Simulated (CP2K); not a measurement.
# CH5FSn (SMILES [H][Sn]([H])([CH3])[F]): PM6

What is the energy difference between two shapes of CH5FSn at PM6? Input form: an ASE script.

Program for the calculation: CP2K 2026.2.

2 further runs of the same task are left out: 2 set aside as unsound or not needed.

## (1) The system as given

CH5FSn: 8 atoms, total charge 0, spin state singlet. SMILES: `[H][Sn]([H])([CH3])[F]`. Geometry: a GFN2-xTB relaxation, a rough one for these elements and not checked as a minimum.

Bond lengths: Sn1–C4 2.156 Å, Sn1–F8 1.949 Å, Sn1–H2 1.688 Å, Sn1–H3 1.689 Å, C4–H5 1.084 Å, C4–H6 1.085 Å, C4–H7 1.086 Å. Some angles: C4–Sn1–F8 102.8°, Sn1–C4–H5 111.1°, Sn1–C4–H6 108.5°, Sn1–C4–H7 108.8°, H2–Sn1–C4 118.8°, H2–Sn1–F8 101.1°, H3–Sn1–C4 118.8°, H3–Sn1–F8 101.1°, H5–C4–H6 109.6°, H5–C4–H7 109.6°.

## (2) Energy and forces at PM6

File cp2k_ase.py:

```python
import numpy as np
from ase import Atoms
from ase.calculators.cp2k import CP2K

atoms = Atoms(['Sn', 'H', 'H', 'C', 'H', 'H', 'H', 'F'],
              positions=[(0.568220, -0.662850, 0.405200),
                         (0.524650, -0.941990, 2.069850),
                         (2.112840, -0.972680, -0.202640),
                         (-0.551650, 0.994570, -0.398050),
                         (-0.164580, 1.939170, -0.034760),
                         (-1.589030, 0.886280, -0.098570),
                         (-0.487200, 0.967310, -1.481330),
                         (-0.413260, -2.209810, -0.259700)])
atoms.set_cell([15.7, 16.1, 15.6])
atoms.center()
template = """
&FORCE_EVAL
 METHOD QUICKSTEP
 &DFT
  &QS
   METHOD PM6
   EPS_DEFAULT 1.0E-10
   &SE
    &COULOMB
     CUTOFF [angstrom] 50
     RC_RANGE [angstrom] 0
    &END COULOMB
    &EXCHANGE
     CUTOFF [angstrom] 50
     RC_RANGE [angstrom] 0
    &END EXCHANGE
   &END SE
  &END QS
  &POISSON
   PERIODIC NONE
   POISSON_SOLVER ANALYTIC
  &END POISSON
  &SCF
   SCF_GUESS ATOMIC
   EPS_SCF 1.0E-07
   MAX_SCF 100
   ADDED_MOS 4
   &DIAGONALIZATION
    ALGORITHM STANDARD
   &END DIAGONALIZATION
   &MIXING
    METHOD DIRECT_P_MIXING
    ALPHA 0.4
   &END MIXING
  &END SCF
  &PRINT
   &MOMENTS
    PERIODIC F
    REFERENCE COM
    MAX_MOMENT 1
   &END MOMENTS
   &MO ON
    ENERGIES T
    OCCUPATION_NUMBERS T
    NDIGITS 6
    &EACH
     QS_SCF 0
    &END EACH
    ADD_LAST NUMERIC
   &END MO
   &HIRSHFELD OFF
   &END HIRSHFELD
  &END PRINT
 &END DFT
 &SUBSYS
 &END SUBSYS
&END FORCE_EVAL
"""
cp2k = CP2K(command="cp2k.psmp -s", label="gas", inp=template, basis_set=None, basis_set_file=None, potential_file=None, pseudo_potential=None, xc=None, cutoff=None, max_scf=None, charge=None, uks=False,
            force_eval_method=None, print_level="LOW", poisson_solver=None, stress_tensor=False)
atoms.calc = cp2k
print("E / eV:", round(atoms.get_potential_energy(), 6))
forces = atoms.get_forces()
print(np.array2string(forces, precision=5, suppress_small=True))
print("largest force / (eV/A): %.4f" % np.linalg.norm(forces, axis=1).max())
```

The run is started by

```
OMP_NUM_THREADS=1 python cp2k_ase.py
```

Standard output:

```text
E / eV: -735.463566
[[ 0.90556  0.64043  0.62498]
 [-0.23036  0.25018  0.02316]
 [-0.0574   0.24777 -0.22837]
 [ 0.29591 -0.22421  0.18465]
 [-0.03387 -0.00644 -0.02222]
 [-0.05416  0.05871 -0.05618]
 [-0.07315  0.05557 -0.01426]
 [-0.75253 -1.02202 -0.51176]]
largest force / (eV/A): 1.3685
```

gas.out, shortened:

```text
CP2K| version string:                                       CP2K version 2026.2
[...]
 GLOBAL| Method name                                                        CP2K
[...]
 GLOBAL| Run type                                                   ENERGY_FORCE
[...]
 *** WARNING in qs_kind_types.F:2264 :: Information provided in the input ***
 *** file regarding BASIS for KIND <Sn> will be ignored!                  ***
 *** WARNING in qs_kind_types.F:2264 :: Information provided in the input ***
 *** file regarding BASIS for KIND <H> will be ignored!                   ***
 *** WARNING in qs_kind_types.F:2264 :: Information provided in the input ***
 *** file regarding BASIS for KIND <C> will be ignored!                   ***
 *** WARNING in qs_kind_types.F:2264 :: Information provided in the input ***
 *** file regarding BASIS for KIND <F> will be ignored!                   ***
[...]
                             - Atoms:                                          8
[...]
                             - Spherical basis functions:                     17
[...]
 Number of electrons:                                                         20
[...]
     1 P_Mix/Diag. 0.40E+00    0.0     0.83645069       -22.9086257307 -2.29E+01
[...]
    20 DIIS/Diag.  0.92E-07    0.0     0.00000008       -27.0277899038  2.84E-14
  *** SCF run converged in    20 steps ***
  Core-core repulsion energy [eV]:                            856.44517031016983
  Core Hamiltonian energy [eV]:                             -1225.54904691809725
  Two-electron integral energy [eV]:                         -732.71937851749260
  Electronic energy [eV]:                                   -1591.90873617684338
  Total energy [eV]:                                         -735.46356586667355
  Atomic reference energy [eV]:                               733.59067652890644
  Heat of formation [kcal/mol]:                               -43.18985757935797
[...]
 SE_DIPOLE| Moment [Debye]         -2.09825125      -3.06737121      -1.42503627
 SE_DIPOLE| Derivative [a.u.]       0.00000000       0.00000000       0.00000000
 ENERGY| Total FORCE_EVAL ( QS ) energy [hartree]            -27.027789903800574
[...]
```

It took 0.82 s on 1 thread of Arm Neoverse V1, shared host.

## (3) The distorted shape at the same level

File job.py:

```python
import numpy as np
from ase import Atoms
from ase.calculators.cp2k import CP2K

atoms = Atoms(['Sn', 'H', 'H', 'C', 'H', 'H', 'H', 'F'],
              positions=[(0.584328, -0.687119, 0.385766),
                         (0.515961, -0.864450, 2.039783),
                         (2.084657, -0.941104, -0.229093),
                         (-0.528416, 1.024361, -0.368561),
                         (-0.122132, 1.883115, -0.028478),
                         (-1.630254, 0.901898, -0.082554),
                         (-0.439503, 0.895163, -1.480827),
                         (-0.404489, -2.158956, -0.273189)])
atoms.set_cell([15.7, 16.0, 15.5])
atoms.center()
inp = """
&FORCE_EVAL
  METHOD Quickstep
  &DFT
    &QS
      METHOD PM6
      EPS_DEFAULT 1.0E-10
      &SE
        &COULOMB
          CUTOFF [angstrom] 50
          RC_RANGE [angstrom] 0
        &END COULOMB
        &EXCHANGE
          CUTOFF [angstrom] 50
          RC_RANGE [angstrom] 0
        &END EXCHANGE
      &END SE
    &END QS
    # no periodic images
    &POISSON
      PERIODIC NONE
      POISSON_SOLVER ANALYTIC
    &END POISSON
    &SCF
      SCF_GUESS ATOMIC
      EPS_SCF 1.0E-07
      MAX_SCF 100
      ADDED_MOS 4
      &DIAGONALIZATION
        ALGORITHM STANDARD
      &END DIAGONALIZATION
      &MIXING
        METHOD DIRECT_P_MIXING
        ALPHA 0.4
      &END MIXING
    &END SCF
    &PRINT
      &MOMENTS
        PERIODIC F
        REFERENCE COM
        MAX_MOMENT 1
      &END MOMENTS
      &MO ON
        ENERGIES T
        OCCUPATION_NUMBERS T
        NDIGITS 6
        &EACH
          QS_SCF 0
        &END EACH
        ADD_LAST NUMERIC
      &END MO
      &HIRSHFELD OFF
      &END HIRSHFELD
    &END PRINT
  &END DFT
  # structure
  &SUBSYS
  &END SUBSYS
&END FORCE_EVAL
"""
calculator = CP2K(command="cp2k.psmp -s", label="run", inp=inp, basis_set=None, basis_set_file=None, potential_file=None, pseudo_potential=None, xc=None, cutoff=None, max_scf=None, charge=None, uks=False,
            force_eval_method=None, print_level="LOW", poisson_solver=None, stress_tensor=False)
atoms.calc = calculator
print("E / eV:", round(atoms.get_potential_energy(), 6))
forces = atoms.get_forces()
print(np.array2string(forces, precision=5, suppress_small=True))
print("largest force / (eV/A): %.4f" % np.linalg.norm(forces, axis=1).max())
```

The run is started by

```
OMP_NUM_THREADS=1 python job.py
```

Standard output:

```text
E / eV: -735.185416
[[ 0.45593  2.47529  1.22434]
 [-0.17423  0.03122  0.55264]
 [ 1.03126 -0.00612 -0.63927]
 [-1.34038 -2.65697 -1.00633]
 [ 0.50405  1.66127  0.4961 ]
 [ 1.40873  0.28595 -0.36725]
 [-0.29198  0.47892  0.79319]
 [-1.59339 -2.26956 -1.05344]]
largest force / (eV/A): 3.1415
```

run.out, shortened:

```text
CP2K| version string:                                       CP2K version 2026.2
[...]
 GLOBAL| Method name                                                        CP2K
[...]
 GLOBAL| Run type                                                   ENERGY_FORCE
[...]
 *** WARNING in qs_kind_types.F:2264 :: Information provided in the input ***
 *** file regarding BASIS for KIND <Sn> will be ignored!                  ***
 *** WARNING in qs_kind_types.F:2264 :: Information provided in the input ***
 *** file regarding BASIS for KIND <H> will be ignored!                   ***
 *** WARNING in qs_kind_types.F:2264 :: Information provided in the input ***
 *** file regarding BASIS for KIND <C> will be ignored!                   ***
 *** WARNING in qs_kind_types.F:2264 :: Information provided in the input ***
 *** file regarding BASIS for KIND <F> will be ignored!                   ***
[...]
                             - Atoms:                                          8
[...]
                             - Spherical basis functions:                     17
[...]
 Number of electrons:                                                         20
[...]
     1 P_Mix/Diag. 0.40E+00    0.0     0.84141932       -22.8753659817 -2.29E+01
[...]
    18 DIIS/Diag.  0.26E-07    0.0     0.00000002       -27.0175680806 -1.78E-14
  *** SCF run converged in    18 steps ***
  Core-core repulsion energy [eV]:                            864.12283772342607
  Core Hamiltonian energy [eV]:                             -1225.37020084255687
  Two-electron integral energy [eV]:                         -747.87610558286235
  Electronic energy [eV]:                                   -1599.30825363398822
  Total energy [eV]:                                         -735.18541591056191
  Atomic reference energy [eV]:                               733.59067652890644
  Heat of formation [kcal/mol]:                               -36.77556670380054
[...]
 SE_DIPOLE| Moment [Debye]         -2.12745676      -2.30728934      -1.26280916
 SE_DIPOLE| Derivative [a.u.]       0.00000000       0.00000000       0.00000000
 ENERGY| Total FORCE_EVAL ( QS ) energy [hartree]            -27.017568080552678
[...]
```

It took 0.82 s on 1 thread of Arm Neoverse V1, shared host.

## (4) Summary of results

Level: PM6.

| quantity | value |
| --- | --- |
| first shape: total energy | -27.02779 Eh |
| first shape: dipole moment | 3.98 D |
| first shape: HOMO energy | -11.18 eV |
| first shape: LUMO energy | 0.99 eV |
| first shape: HOMO–LUMO gap | 12.16 eV |
| first shape: heat of formation | -43.2 kcal/mol |
| distorted shape: total energy | -27.01757 Eh |
| distorted shape: dipole moment | 3.38 D |
| distorted shape: HOMO energy | -10.82 eV |
| distorted shape: LUMO energy | 1.12 eV |
| distorted shape: HOMO–LUMO gap | 11.93 eV |
| distorted shape: heat of formation | -36.8 kcal/mol |
| energy change with the atoms displaced | 0.278 eV |

In words: With the atoms displaced the energy rises by 0.28 eV (26.8 kJ/mol). The first shape isn't relaxed at this level, so the change isn't measured from a minimum.
